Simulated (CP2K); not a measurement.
# GaClF2 (SMILES [F][Ga]([F])[Cl]) at PM6

Aim: the energy difference between two shapes of GaClF2 at PM6, from 2 runs. Input form: an ASE script.

The results are computed with CP2K 2026.2.

3 further runs of the same task are left out: 3 set aside as unsound or not needed.

**1. Starting point**

GaClF2: 4 atoms, total charge 0, spin state singlet. SMILES: `[F][Ga]([F])[Cl]`. The shape comes from GFN2-xTB, which is rough for such elements, and wasn't checked as a minimum.

Bond lengths: F1–Ga2 1.748 Å, Ga2–F3 1.750 Å, Ga2–Cl4 2.068 Å. Angles: F1–Ga2–F3 108.4°, F1–Ga2–Cl4 125.8°, F3–Ga2–Cl4 125.8°.

**2. Energy and gradient at PM6**

Contents of run.py:

```python
import numpy as np
from ase import Atoms
from ase.calculators.cp2k import CP2K

atoms = Atoms(['F', 'Ga', 'F', 'Cl'],
              positions=[(-0.840500, -0.488150, 1.457220),
                         (0.002360, -0.001150, 0.005580),
                         (1.639210, -0.615260, 0.083900),
                         (-0.801070, 1.104560, -1.546700)])
atoms.set_cell([14.5, 13.7, 15.0])
atoms.center()
cp2k_input = """
&FORCE_EVAL
 METHOD Quickstep
 &DFT
  CHARGE 0
  MULTIPLICITY 1
  ! Quickstep
  &QS
   METHOD PM6
   EPS_DEFAULT 1.0E-10
   &SE
    &COULOMB
     CUTOFF [angstrom] 50
     RC_RANGE [angstrom] 0
    &END COULOMB
    &EXCHANGE
     CUTOFF [angstrom] 50
     RC_RANGE [angstrom] 0
    &END EXCHANGE
   &END SE
  &END QS
  ! no periodic images
  &POISSON
   PERIODIC NONE
   POISSON_SOLVER ANALYTIC
  &END POISSON
  &SCF
   SCF_GUESS ATOMIC
   EPS_SCF 1.0E-07
   MAX_SCF 50
   &OT ON
    MINIMIZER DIIS
    PRECONDITIONER FULL_ALL
   &END OT
   &OUTER_SCF
    EPS_SCF 1.0E-07
    MAX_SCF 10
   &END OUTER_SCF
  &END SCF
  ! extra output
  &PRINT
   &MOMENTS
    PERIODIC F
    REFERENCE COM
    MAX_MOMENT 1
   &END MOMENTS
   &MO_CUBES
    NLUMO 3
    NHOMO -1
    WRITE_CUBE F
   &END MO_CUBES
   &HIRSHFELD OFF
   &END HIRSHFELD
  &END PRINT
 &END DFT
 &SUBSYS
 &END SUBSYS
&END FORCE_EVAL
"""
calc = CP2K(command="cp2k.psmp -s", label="run", inp=cp2k_input, basis_set=None, basis_set_file=None, potential_file=None, pseudo_potential=None, xc=None, cutoff=None, max_scf=None, charge=None, uks=False,
            force_eval_method=None, print_level="LOW", poisson_solver=None, stress_tensor=False)
atoms.calc = calc
e = atoms.get_potential_energy()
f = atoms.get_forces()
print(f"energy = {e:.6f} eV")
print("forces (eV/angstrom):")
for s, v in zip(atoms.get_chemical_symbols(), f):
    print(f"{s:2s} {v[0]:10.5f} {v[1]:10.5f} {v[2]:10.5f}")
```

The run is started by

```bash
$ OMP_NUM_THREADS=1 python run.py
```

The log of the run:

```text
energy = -1259.063229 eV
forces (eV/angstrom):
F     0.05593    0.21308   -0.42637
Ga    0.43200   -0.54831    0.72235
F    -0.43375    0.25741   -0.19090
Cl   -0.05418    0.07782   -0.10508
```

run.out, shortened:

```text
CP2K| version string:                                       CP2K version 2026.2
[...]
 GLOBAL| Method name                                                        CP2K
[...]
 GLOBAL| Run type                                                   ENERGY_FORCE
[...]
 *** WARNING in qs_kind_types.F:2264 :: Information provided in the input ***
 *** file regarding BASIS for KIND <F> will be ignored!                   ***
 *** WARNING in qs_kind_types.F:2264 :: Information provided in the input ***
 *** file regarding BASIS for KIND <Ga> will be ignored!                  ***
 *** WARNING in qs_kind_types.F:2264 :: Information provided in the input ***
 *** file regarding BASIS for KIND <Cl> will be ignored!                  ***
[...]
                             - Atoms:                                          4
[...]
                             - Spherical basis functions:                     21
[...]
 Number of electrons:                                                         24
[...]
     1 OT DIIS     0.15E+00    0.0     0.26221547       -43.9490617330 -4.39E+01
[...]
     7 OT DIIS     0.15E+00    0.0     0.00000008       -46.2697243056 -4.76E-12
  *** SCF run converged in     7 steps ***
  Core-core repulsion energy [eV]:                           1033.94591611469673
  Core Hamiltonian energy [eV]:                             -2086.61368771850766
  Two-electron integral energy [eV]:                         -412.79091482664290
  Electronic energy [eV]:                                   -2293.00914513182897
  Total energy [eV]:                                        -1259.06322901713224
  Atomic reference energy [eV]:                              1252.14259520322048
  Heat of formation [kcal/mol]:                              -159.59361973734227
[...]
 SE_DIPOLE| Moment [Debye]          0.74921523      -1.04011294       1.43390148
 SE_DIPOLE| Derivative [a.u.]       0.00000000       0.00000000       0.00000000
 *** WARNING in qs_scf_post_se.F:140 :: Printing of MO cube files not ***
 *** implemented for Semi-Empirical method.                           ***
 ENERGY| Total FORCE_EVAL ( QS ) energy [hartree]            -46.269724305615725
[...]
```

It took 1.8 s on 1 thread of Arm Neoverse N1, shared host; peak memory 0.14 GiB.

**3. The distorted shape**

Contents of run.py:

```python
import numpy as np
from ase import Atoms
from ase.calculators.cp2k import CP2K

atoms = Atoms(['F', 'Ga', 'F', 'Cl'],
              positions=[(-0.875751, -0.499087, 1.466455),
                         (0.026305, -0.040157, 0.005685),
                         (1.588157, -0.581390, 0.083854),
                         (-0.707882, 1.162388, -1.478676)])
atoms.set_cell([14.5, 13.7, 14.9])
atoms.center()
inp = """
&FORCE_EVAL
    METHOD QUICKSTEP
    &DFT
        CHARGE 0
        MULTIPLICITY 1
        ! Quickstep
        &QS
            METHOD PM6
            EPS_DEFAULT 1.0E-10
            &SE
                &COULOMB
                    CUTOFF [angstrom] 50
                    RC_RANGE [angstrom] 0
                &END COULOMB
                &EXCHANGE
                    CUTOFF [angstrom] 50
                    RC_RANGE [angstrom] 0
                &END EXCHANGE
            &END SE
        &END QS
        &POISSON
            PERIODIC NONE
            POISSON_SOLVER ANALYTIC
        &END POISSON
        &SCF
            SCF_GUESS ATOMIC
            EPS_SCF 1.0E-07
            MAX_SCF 50
            &OT ON
                MINIMIZER DIIS
                PRECONDITIONER FULL_ALL
            &END OT
            &OUTER_SCF
                EPS_SCF 1.0E-07
                MAX_SCF 10
            &END OUTER_SCF
        &END SCF
        ! extra output
        &PRINT
            &MOMENTS
                PERIODIC F
                REFERENCE COM
                MAX_MOMENT 1
            &END MOMENTS
            &MO_CUBES
                NLUMO 3
                NHOMO -1
                WRITE_CUBE F
            &END MO_CUBES
            &HIRSHFELD OFF
            &END HIRSHFELD
        &END PRINT
    &END DFT
    ! atoms, cell and kinds
    &SUBSYS
    &END SUBSYS
&END FORCE_EVAL
"""
calc = CP2K(command="cp2k.psmp -s", label="qs", inp=inp, basis_set=None, basis_set_file=None, potential_file=None, pseudo_potential=None, xc=None, cutoff=None, max_scf=None, charge=None, uks=False,
            force_eval_method=None, print_level="LOW", poisson_solver=None, stress_tensor=False)
atoms.calc = calc
print("E / eV:", round(atoms.get_potential_energy(), 6))
forces = atoms.get_forces()
print(np.array2string(forces, precision=5, suppress_small=True))
print("largest force / (eV/A): %.4f" % np.linalg.norm(forces, axis=1).max())
```

The run is started by

```bash
$ OMP_NUM_THREADS=1 python run.py
```

The log of the run:

```text
E / eV: -1258.934822
[[ 0.48841  0.34361 -1.09071]
 [-2.9441   0.23738  1.60579]
 [ 2.72333 -0.93054 -0.01674]
 [-0.26764  0.34954 -0.49833]]
largest force / (eV/A): 3.3619
```

qs.out, shortened:

```text
CP2K| version string:                                       CP2K version 2026.2
[...]
 GLOBAL| Method name                                                        CP2K
[...]
 GLOBAL| Run type                                                   ENERGY_FORCE
[...]
 *** WARNING in qs_kind_types.F:2264 :: Information provided in the input ***
 *** file regarding BASIS for KIND <F> will be ignored!                   ***
 *** WARNING in qs_kind_types.F:2264 :: Information provided in the input ***
 *** file regarding BASIS for KIND <Ga> will be ignored!                  ***
 *** WARNING in qs_kind_types.F:2264 :: Information provided in the input ***
 *** file regarding BASIS for KIND <Cl> will be ignored!                  ***
[...]
                             - Atoms:                                          4
[...]
                             - Spherical basis functions:                     21
[...]
 Number of electrons:                                                         24
[...]
     1 OT DIIS     0.15E+00    0.0     0.27106796       -43.9056453511 -4.39E+01
[...]
     7 OT DIIS     0.15E+00    0.0     0.00000007       -46.2650054435 -3.86E-12
  *** SCF run converged in     7 steps ***
  Core-core repulsion energy [eV]:                           1047.52329690422130
  Core Hamiltonian energy [eV]:                             -2088.06200971695944
  Two-electron integral energy [eV]:                         -436.79221887423432
  Electronic energy [eV]:                                   -2306.45811915407648
  Total energy [eV]:                                        -1258.93482224985542
  Atomic reference energy [eV]:                              1252.14259520322048
  Heat of formation [kcal/mol]:                              -156.63248910400969
[...]
 SE_DIPOLE| Moment [Debye]          0.43307445      -0.82144519       1.57430605
 SE_DIPOLE| Derivative [a.u.]       0.00000000       0.00000000       0.00000000
 *** WARNING in qs_scf_post_se.F:140 :: Printing of MO cube files not ***
 *** implemented for Semi-Empirical method.                           ***
 ENERGY| Total FORCE_EVAL ( QS ) energy [hartree]            -46.265005443541263
[...]
```

It took 1.8 s on 1 thread of Arm Neoverse N1, shared host; peak memory 0.14 GiB.

**4. Results**

At PM6:

```
                              quantity            value
             first shape: total energy     -46.26972 Eh
            first shape: dipole moment           1.92 D
        first shape: heat of formation  -159.6 kcal/mol
         distorted shape: total energy     -46.26501 Eh
        distorted shape: dipole moment           1.83 D
    distorted shape: heat of formation  -156.6 kcal/mol
energy change with the atoms displaced         0.128 eV
```

What this shows: With the atoms displaced the energy rises by 0.13 eV (3.0 kcal/mol). The first shape isn't relaxed at this level, so the change isn't measured from a minimum.
